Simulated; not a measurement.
# Co3Si8Ni: further runs on a relaxed guess, part 3 of 3

This session takes a relaxed cell of Co3Si8Ni and sets out to compute bands, density of states and charges, tighten the relaxation and compute its phonons.

DFT PBE, scalar-relativistic, plane waves, PAW. The steps go on from the part before.

### Step 6. Phonons at the zone centre

Input file input.yaml:

```yaml
crystal:
  lattice:
    - [5.3720624336, 0.0, 0.0]
    - [0.0, 5.3720624336, 0.0]
    - [0.0, 0.0, 5.3720624336]
  atoms:
    - { symbol: Co, position: [0.5, 0.0, 0.5] }
    - { symbol: Co, position: [0.5, 0.5, 0.0] }
    - { symbol: Co, position: [0.0, 0.5, 0.5] }
    - { symbol: Si, position: [0.7478305275, 0.2521694725, 0.7478305275] }
    - { symbol: Si, position: [0.2521694725, 0.2521694725, 0.2521694725] }
    - { symbol: Si, position: [0.7478305275, 0.7478305275, 0.2521694725] }
    - { symbol: Si, position: [0.2521694725, 0.7478305275, 0.7478305275] }
    - { symbol: Si, position: [0.2521694725, 0.7478305275, 0.2521694725] }
    - { symbol: Si, position: [0.7478305275, 0.7478305275, 0.7478305275] }
    - { symbol: Si, position: [0.2521694725, 0.2521694725, 0.7478305275] }
    - { symbol: Si, position: [0.7478305275, 0.2521694725, 0.2521694725] }
    - { symbol: Ni, position: [0.0, 0.0, 0.0] }
basis:
  ecutwfc: 420
kpoints:
  mp_grid: { grid: [8, 8, 8] }
hamiltonian:
  xc: pbe
scf:
  occupations: { method: fermi_dirac, width: 0.15 }
output:
  eigenvalues: true
phonons:
  method: dfpt
```

The run is started by

```
$ dft run input.yaml --threads 4 --pin off --max-ram 8192MiB --backend cpu --events-out ev --progress --plain --runs-dir out
```

Log, cut to the lines that bear on the results:

```text
Warning: RAYON_NUM_THREADS=4 ignored (pool sized by the plan → 4); use --threads N
band count auto-derived: 64 (N_el = 101.0; filled up to band 51; 63 by the electrons, moments and atoms)
[...]
Pseudopotentials: kind: paw
Pseudopotential: Co, paw, valence charge 17, recommended cutoff 420 eV (normal), Co.paw
Pseudopotential: Si, paw, valence charge 4, recommended cutoff 420 eV (normal), Si.paw
[...]
  ASR residual per site (eV/Å²): 2.20e-3 2.20e-3 2.20e-3 2.40e-5 2.40e-5 2.40e-5 2.40e-5 2.40e-5 2.40e-5 2.40e-5 2.40e-5 1.62e-3
  Γ frequencies (cm⁻¹): 0.00 0.00 0.00 176.56 176.56 176.56 183.10 183.10 183.10 255.70 260.03 260.03 260.03 265.38 265.38 270.73 270.73 270.73 277.64 277.64 277.64 327.75 327.75 327.75 329.41 329.41 329.41 376.73 376.73 376.73 381.31 384.49 384.49 384.49 390.85 390.85
  non-analytic LO–TO correction: not included (Born effective charges unavailable; polar crystals: no LO–TO splitting at Γ)
```

Wall time 16 min (4 threads of Arm Neoverse V1, shared host); peak memory 6.4 GiB.

The optical modes at Γ, the three translations left out (i: imaginary):

```
cm⁻¹   meV  modes
 177  21.9      3
 183  22.7      3
 256  31.7      1
 260  32.2      3
 265  32.9      2
 271  33.6      3
 278  34.4      3
 328  40.6      3
 329  40.8      3
 377  46.7      3
 381  47.3      1
 384  47.7      3
 391  48.5      2
```

### Step 7. What came out

This closing draws on all 3 parts.

| quantity | value |
| --- | --- |
| gap | none (metal) |
| states at the Fermi level | 3.92 per eV per cell |
| optical modes at Γ | 177 to 391 cm⁻¹ |

There is no gap at this level. Of the projected weight within 0.25 eV of the Fermi level, the largest part is Si 3p (49 %) and Co 3d (37 %). All optical modes at Γ are real, so no distortion that keeps the cell lowers the energy to second order; that says nothing of other wave vectors. The final runs have no spin polarisation, so a magnetic state may lie lower. For a metal these values are sensitive to the k mesh.
